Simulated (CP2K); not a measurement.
# ZrF4 (SMILES [F][Zr]([F])([F])[F]): PM6

What is the energy change on altering one bond length of ZrF4 at PM6? 

Program for the calculation: CP2K 2026.2.

3 further runs of the same task are left out: 1 that didn't finish, 2 set aside as unsound or not needed.

## (1) The structure to begin with

ZrF4 has 5 atoms, charge 0, and is taken as a singlet. As SMILES, `[F][Zr]([F])([F])[F]`. Geometry: a GFN2-xTB relaxation, a rough one for these elements and not checked as a minimum.

Bond lengths: F1–Zr2 1.844 Å, Zr2–F3 1.842 Å, Zr2–F4 1.844 Å, Zr2–F5 1.843 Å. Angles: F1–Zr2–F3 109.5°, F1–Zr2–F4 109.4°, F1–Zr2–F5 109.6°, F3–Zr2–F4 109.4°, F3–Zr2–F5 109.5°, F4–Zr2–F5 109.5°.

## (2) Energy and forces at PM6

File job.inp:

```
&GLOBAL
    PROJECT job
    RUN_TYPE ENERGY_FORCE
    PRINT_LEVEL MEDIUM
&END GLOBAL

&FORCE_EVAL
    METHOD QS
    &DFT
        CHARGE 0
        MULTIPLICITY 1
        # Quickstep
        &QS
            METHOD PM6
            EPS_DEFAULT 1.0E-10
            &SE
                &COULOMB
                    CUTOFF [angstrom] 50
                    RC_RANGE [angstrom] 0
                &END COULOMB
                &EXCHANGE
                    CUTOFF [angstrom] 50
                    RC_RANGE [angstrom] 0
                &END EXCHANGE
            &END SE
        &END QS
        # isolated system
        &POISSON
            PERIODIC NONE
            POISSON_SOLVER ANALYTIC
        &END POISSON
        # self-consistent field
        &SCF
            SCF_GUESS ATOMIC
            EPS_SCF 1.0E-07
            MAX_SCF 50
            &OT ON
                MINIMIZER DIIS
                PRECONDITIONER FULL_ALL
            &END OT
            &OUTER_SCF
                EPS_SCF 1.0E-07
                MAX_SCF 10
            &END OUTER_SCF
        &END SCF
        &PRINT
            &MOMENTS
                PERIODIC F
                REFERENCE COM
                MAX_MOMENT 1
            &END MOMENTS
            &MO_CUBES
                NLUMO 1
                NHOMO -1
                WRITE_CUBE F
            &END MO_CUBES
            &HIRSHFELD OFF
            &END HIRSHFELD
        &END PRINT
    &END DFT
    # structure
    &SUBSYS
        # vacuum box
        &CELL
            ABC [angstrom] 18.6 18.7 18.9
            PERIODIC NONE
        &END CELL
        &COORD
            SCALED T
            F    0.43823763   0.47260401   0.57791667
            Zr   0.48619086   0.47836604   0.49271825
            F    0.57072688   0.42733556   0.49818228
            F    0.42927312   0.44065909   0.42208333
            F    0.50635914   0.57266444   0.47257116
        &END COORD
    &END SUBSYS
    &PRINT
        &FORCES ON
        &END FORCES
    &END PRINT
&END FORCE_EVAL
```

On the command line:

```
$ OMP_NUM_THREADS=1 cp2k.psmp -i job.inp > job.out 2>&1
```

Output:

```text
CP2K| version string:                                       CP2K version 2026.2
[...]
 GLOBAL| Method name                                                        CP2K
[...]
 GLOBAL| Run type                                                   ENERGY_FORCE
[...]
                             - Atoms:                                          5
[...]
                             - Spherical basis functions:                     25
[...]
 Number of electrons:                                                         32
[...]
     1 OT DIIS     0.15E+00    0.0     0.28077053       -68.2401186110 -6.82E+01
[...]
    34 OT DIIS     0.15E+00    0.0     0.00000010       -71.7060148642 -3.27E-13
  *** SCF run converged in    34 steps ***
  Core-core repulsion energy [eV]:                           1947.43054192578711
  Core Hamiltonian energy [eV]:                             -3358.61894134444719
  Two-electron integral energy [eV]:                        -1080.06299175153435
  Electronic energy [eV]:                                   -3898.65043722021437
  Total energy [eV]:                                        -1951.21989529442749
  Atomic reference energy [eV]:                              1934.78087212425112
  Heat of formation [kcal/mol]:                              -379.09291016100917
[...]
 SE_DIPOLE| Moment [Debye]         -0.01315471      -0.01164651      -0.00611689
 SE_DIPOLE| Derivative [a.u.]       0.00000000       0.00000000       0.00000000
 *** WARNING in qs_scf_post_se.F:140 :: Printing of MO cube files not ***
 *** implemented for Semi-Empirical method.                           ***
 ENERGY| Total FORCE_EVAL ( QS ) energy [hartree]            -71.706014864227853
 FORCES| Atomic forces [hartree/bohr]
 FORCES|   Atom     x               y               z               |f|
 FORCES|      1 -2.70784077E-02 -3.22432272E-03  4.89559019E-02   5.60385292E-02
 FORCES|      2 -9.73914885E-04 -1.93206498E-04  8.61210692E-05   9.96622192E-04
 FORCES|      3  4.86762992E-02 -2.95130990E-02  3.22387120E-03   5.70157738E-02
 FORCES|      4 -3.21708079E-02 -2.14043349E-02 -4.05758117E-02   5.60312674E-02
 FORCES|      5  1.15468313E-02  5.43349631E-02 -1.16900824E-02   5.67650910E-02
 FORCES| Sum     6.93889390E-16  8.32667268E-16 -6.52256027E-16
 FORCES| Total atomic force                                       1.26501193E-15
[...]
```

Wall time 0.54 s (1 thread of Arm Neoverse V1, shared host).

## (3) The distorted shape at the same level

File molecule.inp:

```
&GLOBAL
   PROJECT molecule
   RUN_TYPE ENERGY_FORCE
   PRINT_LEVEL MEDIUM
&END GLOBAL

&FORCE_EVAL
   METHOD QUICKSTEP
   &DFT
      CHARGE 0
      MULTIPLICITY 1
      ! Quickstep
      &QS
         METHOD PM6
         EPS_DEFAULT 1.0E-10
         &SE
            &COULOMB
               CUTOFF [angstrom] 50
               RC_RANGE [angstrom] 0
            &END COULOMB
            &EXCHANGE
               CUTOFF [angstrom] 50
               RC_RANGE [angstrom] 0
            &END EXCHANGE
         &END SE
      &END QS
      ! no periodic images
      &POISSON
         PERIODIC NONE
         POISSON_SOLVER ANALYTIC
      &END POISSON
      &SCF
         SCF_GUESS ATOMIC
         EPS_SCF 1.0E-07
         MAX_SCF 50
         &OT ON
            MINIMIZER DIIS
            PRECONDITIONER FULL_ALL
         &END OT
         &OUTER_SCF
            EPS_SCF 1.0E-07
            MAX_SCF 10
         &END OUTER_SCF
      &END SCF
      ! extra output
      &PRINT
         &MOMENTS
            PERIODIC F
            REFERENCE COM
            MAX_MOMENT 1
         &END MOMENTS
         &MO_CUBES
            NLUMO 1
            NHOMO -1
            WRITE_CUBE F
         &END MO_CUBES
         &HIRSHFELD OFF
         &END HIRSHFELD
      &END PRINT
   &END DFT
   ! atoms, cell and kinds
   &SUBSYS
      ! box in angstrom
      &CELL
         ABC [angstrom] 19.4 18.7 20.6
         PERIODIC NONE
      &END CELL
      &COORD
         SCALED T
         F    0.41349982   0.46684214   0.61056939
         Zr   0.50545018   0.47836604   0.45423643
         F    0.58650018   0.42733556   0.45924954
         F    0.45087956   0.44065909   0.38943061
         F    0.52478678   0.57266444   0.43575197
      &END COORD
   &END SUBSYS
   ! extra output
   &PRINT
      &FORCES ON
      &END FORCES
   &END PRINT
&END FORCE_EVAL
```

On the command line:

```
$ OMP_NUM_THREADS=1 cp2k.psmp -i molecule.inp > molecule.out 2>&1
```

Output:

```text
CP2K| version string:                                       CP2K version 2026.2
[...]
 GLOBAL| Method name                                                        CP2K
[...]
 GLOBAL| Run type                                                   ENERGY_FORCE
[...]
                             - Atoms:                                          5
[...]
                             - Spherical basis functions:                     25
[...]
 Number of electrons:                                                         32
[...]
     1 OT DIIS     0.15E+00    0.0     0.30288278       -68.3297587424 -6.83E+01
[...]
     4 OT DIIS     0.15E+00    0.0     0.00000003       -71.5500040205 -1.63E-12
  *** SCF run converged in     4 steps ***
  Core-core repulsion energy [eV]:                           1672.05718912868792
  Core Hamiltonian energy [eV]:                             -3386.78218422440295
  Two-electron integral energy [eV]:                         -464.49925848993212
  Electronic energy [eV]:                                   -3619.03181346936890
  Total energy [eV]:                                        -1946.97462434068098
  Atomic reference energy [eV]:                              1934.78087212425112
  Heat of formation [kcal/mol]:                              -281.19462851630209
[...]
 SE_DIPOLE| Moment [Debye]         -5.28953867      -0.64926996       9.51968986
 SE_DIPOLE| Derivative [a.u.]       0.00000000       0.00000000       0.00000000
 *** WARNING in qs_scf_post_se.F:140 :: Printing of MO cube files not ***
 *** implemented for Semi-Empirical method.                           ***
 ENERGY| Total FORCE_EVAL ( QS ) energy [hartree]            -71.550004020526103
 FORCES| Atomic forces [hartree/bohr]
 FORCES|   Atom     x               y               z               |f|
 FORCES|      1  1.30932686E-02  1.59258835E-03 -2.36159273E-02   2.70496218E-02
 FORCES|      2 -3.21980522E-02 -3.96591413E-03  5.64451448E-02   6.51037434E-02
 FORCES|      3  3.72634628E-02 -2.33346015E-02  4.40087712E-03   4.41863894E-02
 FORCES|      4 -2.62124673E-02 -1.68723592E-02 -2.98931535E-02   4.31899360E-02
 FORCES|      5  8.05378799E-03  4.25802865E-02 -7.33694118E-03   4.39519624E-02
 FORCES| Sum    -4.16333634E-17  5.55111512E-17  8.32667268E-17
 FORCES| Total atomic force                                       1.08388988E-16
[...]
```

Wall time 0.68 s (1 thread of Arm Neoverse V1, shared host).

## (4) Outcome

Level: PM6.

| quantity | value |
| --- | --- |
| first shape: total energy | -71.70601 Eh |
| first shape: dipole moment | 0.02 D |
| first shape: heat of formation at this unrelaxed shape | -379.1 kcal/mol |
| first shape: largest force on an atom | 2.932 eV/Å |
| distorted shape: total energy | -71.55000 Eh |
| distorted shape: dipole moment | 10.91 D |
| distorted shape: heat of formation at this unrelaxed shape | -281.2 kcal/mol |
| distorted shape: largest force on an atom | 3.348 eV/Å |
| energy change with the F1–Zr2 bond stretched from 1.844 to 3.688 Å | 4.245 eV |

In words: One bond (distorted shape) is far stretched, which a spin-restricted single reference describes badly. With the F1–Zr2 bond stretched from 1.844 to 3.688 Å the energy rises by 4.25 eV (98 kcal/mol). The first shape isn't relaxed at this level, so the change isn't measured from a minimum. A restricted reference can't describe the breaking bond well at this length. The largest force (first shape) is 2.93 eV/Å: the shape isn't a stationary point for this species at this level.
